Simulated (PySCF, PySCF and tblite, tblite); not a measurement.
**C6H7N3: a path driven as rotation about a bond, and NMR exchange**

Aim: the barrier and rate of rotation about a bond in C6H7N3 (`CN(C)C=C(C#N)C#N`), and what it does to NMR lines.

Programs: PySCF 2.14.0 with density-fitted response routines of our own, and tblite 0.8.0. All values are computed, except where a source is named. Atoms count from 0 throughout.

## Step 1: The starting structure

16 atoms, charge 0, multiplicity 1; geometry from: force field or distance geometry start.

Bonds of the start (Å): C0–H10 1.09, C0–H11 1.10, C0–H9 1.11, C0–N1 1.46, C2–H12 1.10, C2–H13 1.10, C2–H14 1.10, C3–C4 1.35, C3–H15 1.10, C4–C5 1.42, C4–C7 1.43, C5–N6 1.16, C7–N8 1.16, N1–C2 1.46, N1–C3 1.40.

## Step 2: GFN2-xTB relaxation, start minimum

What the job is given:

```
{"job": {"xc": "GFN2-xTB", "basis": "xTB", "kind": "relax"}, "charge": 0, "multiplicity": 1}
C     -1.242700    -0.883800    -0.685100
N     -0.685800     0.333900    -0.093500
C     -1.670300     1.317400     0.339100
C      0.654000     0.463400     0.293700
C      1.751500    -0.312600     0.153700
C      1.737900    -1.559800    -0.532800
N      1.739100    -2.580400    -1.081300
C      2.997600     0.149000     0.687000
N      3.996300     0.527600     1.129100
H     -2.332600    -0.780800    -0.854200
H     -0.791000    -1.082200    -1.657000
H     -1.112600    -1.744900    -0.021200
H     -1.233100     2.309300     0.495500
H     -2.454200     1.437100    -0.428300
H     -2.151100     1.015300     1.276000
H      0.789500     1.400400     0.849700
```

Launch:

```
> OMP_NUM_THREADS=1 python ens_run.py task.json out
```

This one command runs the whole study; its stages follow in the order run.

The program printed:

```text
step      E/eV     max force
  0    -682.57022    3.014
  1    -682.60025    3.323
  2    -682.64087    1.900
  3    -682.69305    1.081
  4    -682.71825    0.611
  5    -682.74606    0.889
  6    -682.74527    1.997
  7    -682.76774    0.295
  8    -682.77385    0.249
  9    -682.78408    0.412
 10    -682.78735    0.231
 11    -682.79055    0.175
 12    -682.79327    0.309
 13    -682.79677    0.335
 14    -682.79988    0.198
 15    -682.80278    0.127
 16    -682.80543    0.206
 17    -682.80784    0.249
 18    -682.80976    0.173
 19    -682.81114    0.088
 20    -682.81209    0.095
 21    -682.81271    0.084
 22    -682.81309    0.055
 23    -682.81336    0.047
 24    -682.81366    0.081
 25    -682.81415    0.112
 26    -682.81500    0.140
 27    -682.81620    0.137
 28    -682.81736    0.089
 29    -682.81811    0.061
 30    -682.81856    0.058
 31    -682.81894    0.061
 32    -682.81927    0.046
 33    -682.81946    0.039
 34    -682.81957    0.032
 35    -682.81969    0.037
 36    -682.81988    0.050
 37    -682.82012    0.067
 38    -682.82037    0.056
 39    -682.82060    0.057
 40    -682.82090    0.064
 41    -682.82139    0.103
 42    -682.82206    0.153
 43    -682.82263    0.125
 44    -682.82296    0.051
 45    -682.82315    0.037
 46    -682.82333    0.083
 47    -682.82366    0.116
 48    -682.82417    0.176
 49    -682.82486    0.113
 50    -682.82569    0.079
 51    -682.82618    0.054
 52    -682.82663    0.124
 53    -682.82694    0.085
 54    -682.82735    0.037
 55    -682.82746    0.045
 56    -682.82765    0.041
 57    -682.82775    0.026
 58    -682.82792    0.032
 59    -682.82812    0.056
 60    -682.82836    0.062
 61    -682.82855    0.044
 62    -682.82868    0.035
 63    -682.82878    0.027
 64    -682.82886    0.032
 65    -682.82889    0.016
 66    -682.82890    0.013
 67    -682.82891    0.020
 68    -682.82892    0.020
 69    -682.82893    0.009
 70    -682.82894    0.010
 71    -682.82895    0.011
 72    -682.82895    0.007
 73    -682.82896    0.009
 74    -682.82897    0.013
 75    -682.82897    0.008
 76    -682.82898    0.004
 77    -682.82898    0.006
 78    -682.82898    0.009
 79    -682.82899    0.007
 80    -682.82899    0.004
 81    -682.82899    0.006
 82    -682.82900    0.008
 83    -682.82900    0.007
 84    -682.82901    0.005
 85    -682.82901    0.004
 86    -682.82901    0.005
 87    -682.82902    0.004
 88    -682.82902    0.003
 89    -682.82902    0.003
 90    -682.82902    0.004
 91    -682.82902    0.004
 92    -682.82902    0.003
```

Gain 0.259 eV; displacement 0.21 Å root mean square.

## Step 3: Relaxed scan, rotation

What the job is given:

```
{"job": {"xc": "GFN2-xTB", "basis": "xTB", "coordinate": [["t", [1, 3, 4, 5], 0.25], ["t", [1, 3, 4, 7], 0.25], ["t", [15, 3, 4, 5], 0.25], ["t", [15, 3, 4, 7], 0.25]], "kind": "drive"}, "charge": 0, "multiplicity": 1}
C     -1.145763    -0.869667    -0.638364
N     -0.696061     0.337048     0.014981
C     -1.703004     1.310452     0.349697
C      0.585261     0.530004     0.332353
C      1.648602    -0.305661     0.120217
C      1.632563    -1.582522    -0.468372
N      1.683161    -2.631285    -0.935521
C      2.927623     0.123693     0.532082
N      3.964820     0.480466     0.869594
H     -2.207622    -0.785269    -0.855944
H     -0.605903    -1.026198    -1.574016
H     -0.983672    -1.743415    -0.002915
H     -1.250347     2.174300     0.831659
H     -2.220415     1.645669    -0.552988
H     -2.439972     0.876842     1.031290
H      0.803129     1.474487     0.816532
```

The program printed:

```text
point  coordinate     E/eV
  0    103.500     -682.79525
  1    117.600     -682.67194
  2    131.600     -682.44587
  3    146.000     -682.12668
  4    160.600     -681.73957
  5    176.000     -681.33095
  6    197.900     -681.61872
  7    212.700     -682.08454
  8    226.800     -682.41435
  9    241.000     -682.65293
 10    254.900     -682.78299
 11    269.100     -682.82661
```

The highest point is number 5, 33.8 kcal/mol above the first.

## Step 4: Nudged elastic band, leg 1

Changed since step 3:

```diff
@@ -1,2 +1,2 @@
-{"job": {"xc": "GFN2-xTB", "basis": "xTB", "coordinate": [["t", [1, 3, 4, 5], 0.25], ["t", [1, 3, 4, 7], 0.25], ["t", [15, 3, 4, 5], 0.25], ["t", [15, 3, 4, 7], 0.25]], "kind": "drive"}, "charge": 0, "multiplicity": 1}
+{"job": {"xc": "GFN2-xTB", "basis": "xTB", "kind": "neb"}, "charge": 0, "multiplicity": 1}
 C     -1.145763    -0.869667    -0.638364
```

The program printed:

```text
image   E - E0 / eV
  0       0.0000
  1       0.0710
  2       0.4413
  3       1.4199
  4       0.5026
  5       0.0739
  6      -0.0000
```

The run did not converge, so its numbers are no properties of the molecule.

## Step 5: Saddle search, leg 1

What the job is given:

```
{"job": {"xc": "GFN2-xTB", "basis": "xTB", "kind": "saddle"}, "charge": 0, "multiplicity": 1}
C     -0.965786    -1.000894     0.168017
N     -0.610563     0.397491     0.135088
C     -1.702674     1.330700     0.018287
C      0.643558     0.771576     0.030859
C      1.708916    -0.181269    -0.076928
C      1.881217    -0.799774    -1.307731
N      2.085800    -1.206874    -2.368629
C      2.399069    -0.656899     1.023702
N      2.869076    -1.117679     1.971320
H     -1.893677    -1.130253     0.722659
H     -1.092202    -1.393794    -0.844242
H     -0.163372    -1.562662     0.650416
H     -1.342632     2.349036     0.154520
H     -2.177925     1.248679    -0.962264
H     -2.449021     1.115359     0.782993
H      0.810215     1.837257    -0.098069
```

The program printed:

```text
step      E/eV     max force
  0    -681.33095   0.7598
  1    -681.36541   0.6701
  2    -681.35714   0.5925
  3    -681.33619   0.7065
  4    -681.32461   0.4709
  5    -681.29473   1.0069
  6    -681.32248   0.4333
  7    -681.30491   0.3889
  8    -681.26159   0.4025
  9    -681.20294   0.3445
 10    -681.15427   0.4023
 11    -681.13613   0.3350
 12    -681.16151   0.7844
 13    -681.14971   0.3077
 14    -681.17069   0.3865
 15    -681.18703   0.3709
 16    -681.20395   0.3176
 17    -681.21915   0.4797
 18    -681.22831   0.3063
 19    -681.22892   0.6765
 20    -681.23124   0.1068
 21    -681.23397   0.0692
 22    -681.23502   0.1037
 23    -681.23551   0.0432
 24    -681.23555   0.1001
 25    -681.23600   0.0217
 26    -681.23624   0.0440
 27    -681.23630   0.0071
 28    -681.23633   0.0014
lowest wavenumbers (cm-1): -1293.5 65.1 80.6 100.0 119.6 129.8
```

Point group Cs; 1 imaginary mode, 1294i cm⁻¹, carried by H15, C7, C5. Steps downhill from it reached both ends.

## Step 6: Shieldings, start: revPBE/pcSseg-1 in dimethylsulfoxide

What the job is given:

```
{"job": {"kind": "nmr", "xc": "revPBE", "basis": "pcSseg-1", "solvent": "dimethylsulfoxide", "pop": false}, "charge": 0, "multiplicity": 1}
C     -1.145763    -0.869667    -0.638364
N     -0.696061     0.337048     0.014981
C     -1.703004     1.310452     0.349697
C      0.585261     0.530004     0.332353
C      1.648602    -0.305661     0.120217
C      1.632563    -1.582522    -0.468372
N      1.683161    -2.631285    -0.935521
C      2.927623     0.123693     0.532082
N      3.964820     0.480466     0.869594
H     -2.207622    -0.785269    -0.855944
H     -0.605903    -1.026198    -1.574016
H     -0.983672    -1.743415    -0.002915
H     -1.250347     2.174300     0.831659
H     -2.220415     1.645669    -0.552988
H     -2.439972     0.876842     1.031290
H      0.803129     1.474487     0.816532
```

The program printed:

```text
coarse grid: 14048 points
cycle   1  E = -396.7844035073  dE =  1.181e+00  |g| = 6.214e-01  |ddm| = 3.936e+00
cycle   2  E = -396.3579297300  dE =  4.265e-01  |g| = 1.478e+00  |ddm| = 2.263e+00
cycle   3  E = -396.8482318837  dE = -4.903e-01  |g| = 3.318e-01  |ddm| = 1.694e+00
cycle   4  E = -396.8746498166  dE = -2.642e-02  |g| = 7.061e-02  |ddm| = 2.887e-01
cycle   5  E = -396.8752513570  dE = -6.015e-04  |g| = 4.710e-02  |ddm| = 8.362e-02
cycle   6  E = -396.8757038883  dE = -4.525e-04  |g| = 1.425e-02  |ddm| = 4.675e-02
cycle   7  E = -396.8757541643  dE = -5.028e-05  |g| = 3.325e-03  |ddm| = 1.526e-02
cycle   8  E = -396.8757565316  dE = -2.367e-06  |g| = 1.186e-03  |ddm| = 3.079e-03
final grid: 137832 points
cycle   9  E = -396.9279759031  dE = -8.513e-05  |g| = 1.190e-02  |ddm| = 6.804e-02
cycle  10  E = -396.9279386595  dE =  3.724e-05  |g| = 1.706e-02  |ddm| = 2.539e-02
cycle  11  E = -396.9280038433  dE = -6.518e-05  |g| = 5.854e-03  |ddm| = 1.688e-02
cycle  12  E = -396.9280119310  dE = -8.088e-06  |g| = 1.026e-03  |ddm| = 4.947e-03
cycle  13  E = -396.9280121376  dE = -2.066e-07  |g| = 4.528e-04  |ddm| = 1.407e-03
cycle  14  E = -396.9280121784  dE = -4.079e-08  |g| = 1.803e-04  |ddm| = 4.835e-04
cycle  15  E = -396.9280121850  dE = -6.625e-09  |g| = 4.908e-05  |ddm| = 1.490e-04
cycle  16  E = -396.9280121855  dE = -5.296e-10  |g| = 1.335e-05  |ddm| = 4.240e-05
converged SCF energy = -396.9280121855

GIAO shielding tensors (ppm)
atom      isotropic    diamagn.    paramagn.     s11        s22        s33       span
  0 C      142.644     249.380    -106.736    124.538    127.946    175.449     50.910
  1 N      114.142     330.786    -216.645     12.785    142.677    186.963    174.179
  2 C      133.574     244.738    -111.164     99.874    119.107    181.740     81.866
  3 C       25.488     251.757    -226.269    -70.294     29.372    117.385    187.679
  4 C      135.882     256.119    -120.237     98.817    153.576    155.251     56.434
  5 C       60.457     256.590    -196.134    -47.454    -45.051    273.875    321.329
  6 N      -30.521     344.035    -374.555   -196.677   -110.862    215.976    412.653
  7 C       60.125     254.898    -194.773    -49.092    -46.635    276.101    325.192
  8 N      -18.420     343.205    -361.625   -177.442   -105.536    227.718    405.160
  9 H       28.621      30.340      -1.719     24.425     28.067     33.370      8.945
 10 H       27.844      32.231      -4.387     23.358     27.618     32.555      9.196
 11 H       27.972      32.030      -4.058     23.813     27.243     32.860      9.047
 12 H       28.509      29.391      -0.881     24.922     27.202     33.405      8.483
 13 H       28.277      28.544      -0.267     24.514     26.112     34.204      9.690
 14 H       28.239      28.590      -0.351     24.508     26.020     34.188      9.680
 15 H       24.712      32.202      -7.490     21.899     23.348     28.889      6.990
```

Run time: 19 s. Hardware: 1 thread of INTEL XEON PLATINUM 8581C at 2.30GHz, shared host; peak memory 0.75 GiB.

In short: HOMO -5.55 eV, LUMO -1.90 eV; dipole 11.74 D.

## Step 7: Shieldings, saddle of leg 1: revPBE/pcSseg-1 in dimethylsulfoxide

What the job is given:

```
{"job": {"kind": "nmr", "xc": "revPBE", "basis": "pcSseg-1", "solvent": "dimethylsulfoxide", "pop": false}, "charge": 0, "multiplicity": 1}
C     -1.052514    -1.018501     0.105894
N     -0.634492     0.360002     0.023478
C     -1.705846     1.323073     0.047445
C      0.617591     0.698881    -0.066518
C      1.695120    -0.243575    -0.091813
C      2.155849    -0.733250    -1.299470
N      2.500337    -1.154622    -2.317621
C      2.299184    -0.633052     1.088822
N      2.765046    -0.969384     2.090179
H     -1.604236    -1.183718     1.032028
H     -1.698110    -1.261121    -0.739026
H     -0.173290    -1.662668     0.087118
H     -1.313257     2.336047    -0.017403
H     -2.380450     1.147800    -0.792677
H     -2.275703     1.220292     0.972810
H      0.804771     1.773796    -0.123246
```

The program printed:

```text
coarse grid: 14048 points
cycle   1  E = -396.7312954361  dE =  1.242e+00  |g| = 6.791e-01  |ddm| = 3.910e+00
cycle   2  E = -395.5778600584  dE =  1.153e+00  |g| = 1.990e+00  |ddm| = 3.398e+00
cycle   3  E = -396.7980530612  dE = -1.220e+00  |g| = 3.892e-01  |ddm| = 2.988e+00
cycle   4  E = -396.8377320878  dE = -3.968e-02  |g| = 1.202e-01  |ddm| = 3.772e-01
cycle   5  E = -396.8368963253  dE =  8.358e-04  |g| = 1.321e-01  |ddm| = 1.503e-01
cycle   6  E = -396.8406192782  dE = -3.723e-03  |g| = 3.741e-02  |ddm| = 1.136e-01
cycle   7  E = -396.8409011926  dE = -2.819e-04  |g| = 1.441e-02  |ddm| = 3.885e-02
cycle   8  E = -396.8409459698  dE = -4.478e-05  |g| = 4.041e-03  |ddm| = 1.285e-02
cycle   9  E = -396.8409495704  dE = -3.601e-06  |g| = 1.189e-03  |ddm| = 4.228e-03
final grid: 137832 points
cycle  10  E = -396.8930829071  dE = -5.978e-05  |g| = 1.081e-02  |ddm| = 5.179e-02
cycle  11  E = -396.8930586261  dE =  2.428e-05  |g| = 1.509e-02  |ddm| = 2.313e-02
cycle  12  E = -396.8931049663  dE = -4.634e-05  |g| = 5.707e-03  |ddm| = 1.480e-02
cycle  13  E = -396.8931123619  dE = -7.396e-06  |g| = 7.712e-04  |ddm| = 4.859e-03
cycle  14  E = -396.8931124865  dE = -1.247e-07  |g| = 1.989e-04  |ddm| = 8.984e-04
cycle  15  E = -396.8931124903  dE = -3.766e-09  |g| = 1.464e-04  |ddm| = 2.260e-04
cycle  16  E = -396.8931124953  dE = -5.038e-09  |g| = 1.442e-05  |ddm| = 1.166e-04
cycle  17  E = -396.8931124954  dE = -2.854e-11  |g| = 8.736e-06  |ddm| = 1.682e-05
converged SCF energy = -396.8931124954

GIAO shielding tensors (ppm)
atom      isotropic    diamagn.    paramagn.     s11        s22        s33       span
  0 C      139.844     250.531    -110.687    111.853    131.114    176.565     64.712
  1 N        2.425     331.145    -328.720   -163.549    -13.601    184.425    347.974
  2 C      134.696     246.265    -111.569    111.378    111.541    181.171     69.793
  3 C        2.556     251.168    -248.612    -70.011    -26.285    103.965    173.977
  4 C      171.569     262.503     -90.934    150.796    172.373    191.538     40.742
  5 C       58.648     254.420    -195.772    -50.923    -34.475    261.343    312.265
  6 N      -18.903     345.611    -364.515   -194.162    -51.511    188.963    383.125
  7 C       58.650     254.409    -195.759    -50.904    -34.480    261.332    312.236
  8 N      -18.978     345.616    -364.594   -194.140    -51.393    188.598    382.739
  9 H       28.328      30.383      -2.055     24.799     26.430     33.754      8.956
 10 H       28.325      30.386      -2.061     24.816     26.389     33.769      8.953
 11 H       26.476      32.060      -5.584     21.918     27.534     29.975      8.057
 12 H       27.775      29.000      -1.225     24.095     26.829     32.400      8.304
 13 H       27.855      28.161      -0.305     24.292     26.070     33.205      8.913
 14 H       27.858      28.164      -0.307     24.289     26.079     33.205      8.916
 15 H       22.772      31.041      -8.269     19.028     21.898     27.391      8.363
```

Wall time 26 s (1 thread of INTEL XEON PLATINUM 8581C at 2.30GHz, shared host); peak memory 0.76 GiB.

Key values: HOMO -4.77 eV, LUMO -3.29 eV; dipole 15.30 D.

Orbitals, density, ELF and potential are computed afterwards from the orbital file.

Frontier orbitals at revPBE/pcSseg-1, with the share of their density that lies nearest to each atom:

| orbital | energy (eV) | lies on |
| --- | --- | --- |
| HOMO | -4.77 | C4 39 %; N6, N8 about 22 % each |
| LUMO | -3.29 | C3 43 %; N1 28 %; H15 8 % |

ELF in a plane through or near 8 of the atoms.

Values, 10 rows by 14 columns:
```
0.00 0.00 0.00 0.00 0.00 0.00 0.00 0.00 0.00 0.00 0.00 0.00 0.00 0.00
0.00 0.00 0.00 0.00 0.00 0.00 0.00 0.01 0.00 0.00 0.00 0.00 0.00 0.00
0.00 0.00 0.00 0.01 0.06 0.00 0.87 0.99 0.04 0.84 0.79 0.01 0.00 0.00
0.00 0.00 0.00 0.17 0.71 0.29 0.84 0.97 0.04 1.00 0.95 0.09 0.00 0.00
0.00 0.00 0.01 0.12 0.63 0.40 0.42 0.68 0.59 0.19 0.43 0.10 0.00 0.00
0.00 0.00 0.01 0.04 0.47 0.81 0.17 0.65 0.65 0.28 0.50 0.09 0.00 0.00
0.00 0.00 0.00 0.01 0.11 0.08 0.91 0.42 0.27 0.15 0.01 0.01 0.00 0.00
0.00 0.00 0.00 0.00 0.00 0.45 0.99 0.52 0.49 0.15 0.01 0.00 0.00 0.00
0.00 0.00 0.00 0.00 0.00 0.00 0.06 0.02 0.02 0.01 0.00 0.00 0.00 0.00
0.00 0.00 0.00 0.00 0.00 0.00 0.00 0.00 0.00 0.00 0.00 0.00 0.00 0.00
```
The map spans 10.9 Å across and 9.1 Å up, centred on the molecule. Atoms in the plane (x, y in Å): C0 (0.6, -1.3), N1 (0.7, 0.1), C2 (2.1, 0.6), C3 (-0.3, 0.9), C4 (-1.7, 0.4), H11 (-0.5, -1.6), H12 (2.1, 1.7), H15 (-0.1, 1.9).

On the surface of density 0.002 e/bohr³ the electrostatic potential runs from -2.91 V near N6 to 3.00 V near H14.

## Step 8: Barriers, rates and exchange

What the job is given:

```
{"job": {"smiles": "CN(C)C=C(C#N)C#N", "charge": 0, "mult": 1, "motion": "rotation", "what": "push-pull alkene", "atoms": [3, 4], "drives": [{"terms": [["t", [1, 3, 4, 5], 0.25], ["t", [1, 3, 4, 7], 0.25], ["t", [15, 3, 4, 5], 0.25], ["t", [15, 3, 4, 7], 0.25]], "by": 180, "n": 12}], "study": "path", "level": {"kind": "nmr", "xc": "revPBE", "basis": "pcSseg-1", "solvent": "dimethylsulfoxide"}, "fields": [90, 400, 500], "first": 2, "seed": 129, "kind": "path"}, "charge": 0, "multiplicity": 1}
C     -1.145763    -0.869667    -0.638364
N     -0.696061     0.337048     0.014981
C     -1.703004     1.310452     0.349697
C      0.585261     0.530004     0.332353
C      1.648602    -0.305661     0.120217
C      1.632563    -1.582522    -0.468372
N      1.683161    -2.631285    -0.935521
C      2.927623     0.123693     0.532082
N      3.964820     0.480466     0.869594
H     -2.207622    -0.785269    -0.855944
H     -0.605903    -1.026198    -1.574016
H     -0.983672    -1.743415    -0.002915
H     -1.250347     2.174300     0.831659
H     -2.220415     1.645669    -0.552988
H     -2.439972     0.876842     1.031290
H      0.803129     1.474487     0.816532
```

The program printed:

```text
stationary points (kcal/mol above the start)
  n  kind          group   xTB      DFT    lowest mode
  0  minimum      C1       0.00     0.00      20.6
  1  saddle       Cs      36.73    22.34   -1293.5
  2  minimum      Cs      -0.00     0.00      19.2

GFN2-xTB energies: T/K, barrier G, reaction G (kcal/mol), k forward, k back (1/s)
 150.00    35.13    -0.01   2.02e-39   3.87e-39
 200.00    35.19    -0.02   1.45e-26   2.78e-26
 250.00    35.27    -0.02   7.74e-19   1.49e-18
 298.15    35.34    -0.02   7.73e-14   1.48e-13
 350.00    35.43    -0.03   5.49e-10   1.05e-09
 400.00    35.52    -0.03   3.25e-07   6.24e-07
 500.00    35.73    -0.04    0.00251    0.00483

revPBE/pcSseg-1 + D3(BJ), IEF-PCM dimethylsulfoxide energies: T/K, barrier G, reaction G (kcal/mol), k forward, k back (1/s)
 150.00    20.75    -0.01   1.85e-18   3.55e-18
 200.00    20.81    -0.02   7.64e-11   1.47e-10
 250.00    20.88    -0.02   2.92e-06   5.62e-06
 298.15    20.95    -0.02    0.00272    0.00522
 350.00    21.04    -0.03      0.529       1.02
 400.00    21.14    -0.03       23.6       45.3
 500.00    21.34    -0.04   4.88e+03   9.38e+03
```

Barriers by level (kcal/mol; entropies in cal/(mol K)). Zero-point and thermal terms come from xTB in every row. ΔG‡ leaves symmetry out; the rate counts one path; effective ΔG‡, where given, is the barrier that would give that rate by Eyring's equation alone:

| level | ΔE‡ | with zero-point | ΔH‡ | ΔS‡ | ΔG‡ (298 K) | ΔE of reaction | k at 298 K (1/s) | effective ΔG‡ |
| --- | --- | --- | --- | --- | --- | --- | --- | --- |
| GFN2-xTB | 36.73 | 35.05 | 34.89 | -1.5 | 35.34 | 0.00 | 7.7e-14 | 35.34 |
| revPBE/pcSseg-1 + D3(BJ), IEF-PCM dimethylsulfoxide | 22.34 | 20.66 | 20.51 | -1.5 | 20.95 | 0.00 | 0.0027 | 20.95 |

Sites that the driver pairs across this motion, and where their lines would merge (no couplings; faster rotations or exchange between molecules can average them sooner):

| nucleus | sites: shielding (ppm) | proton frequency (MHz) | spread (Hz) | coalescence (K) | lines at 298 K |
| --- | --- | --- | --- | --- | --- |
| ¹⁵N | N6: -30.5; N8: -18.4 | 90 | 110 | 438 | 2 |
| ¹⁵N | N6: -30.5; N8: -18.4 | 400 | 491 | 467 | 2 |
| ¹⁵N | N6: -30.5; N8: -18.4 | 500 | 614 | 472 | 2 |
| ¹³C | C5: 60.5; C7: 60.1 | 90 | 8 | 394 | 2 |
| ¹³C | C5: 60.5; C7: 60.1 | 400 | 33 | 418 | 2 |
| ¹³C | C5: 60.5; C7: 60.1 | 500 | 42 | 422 | 2 |

[end of part 1 of 2]

Hardware used for the timed runs behind this: one thread of Intel Xeon Platinum 8581C. The machines were shared with other jobs.
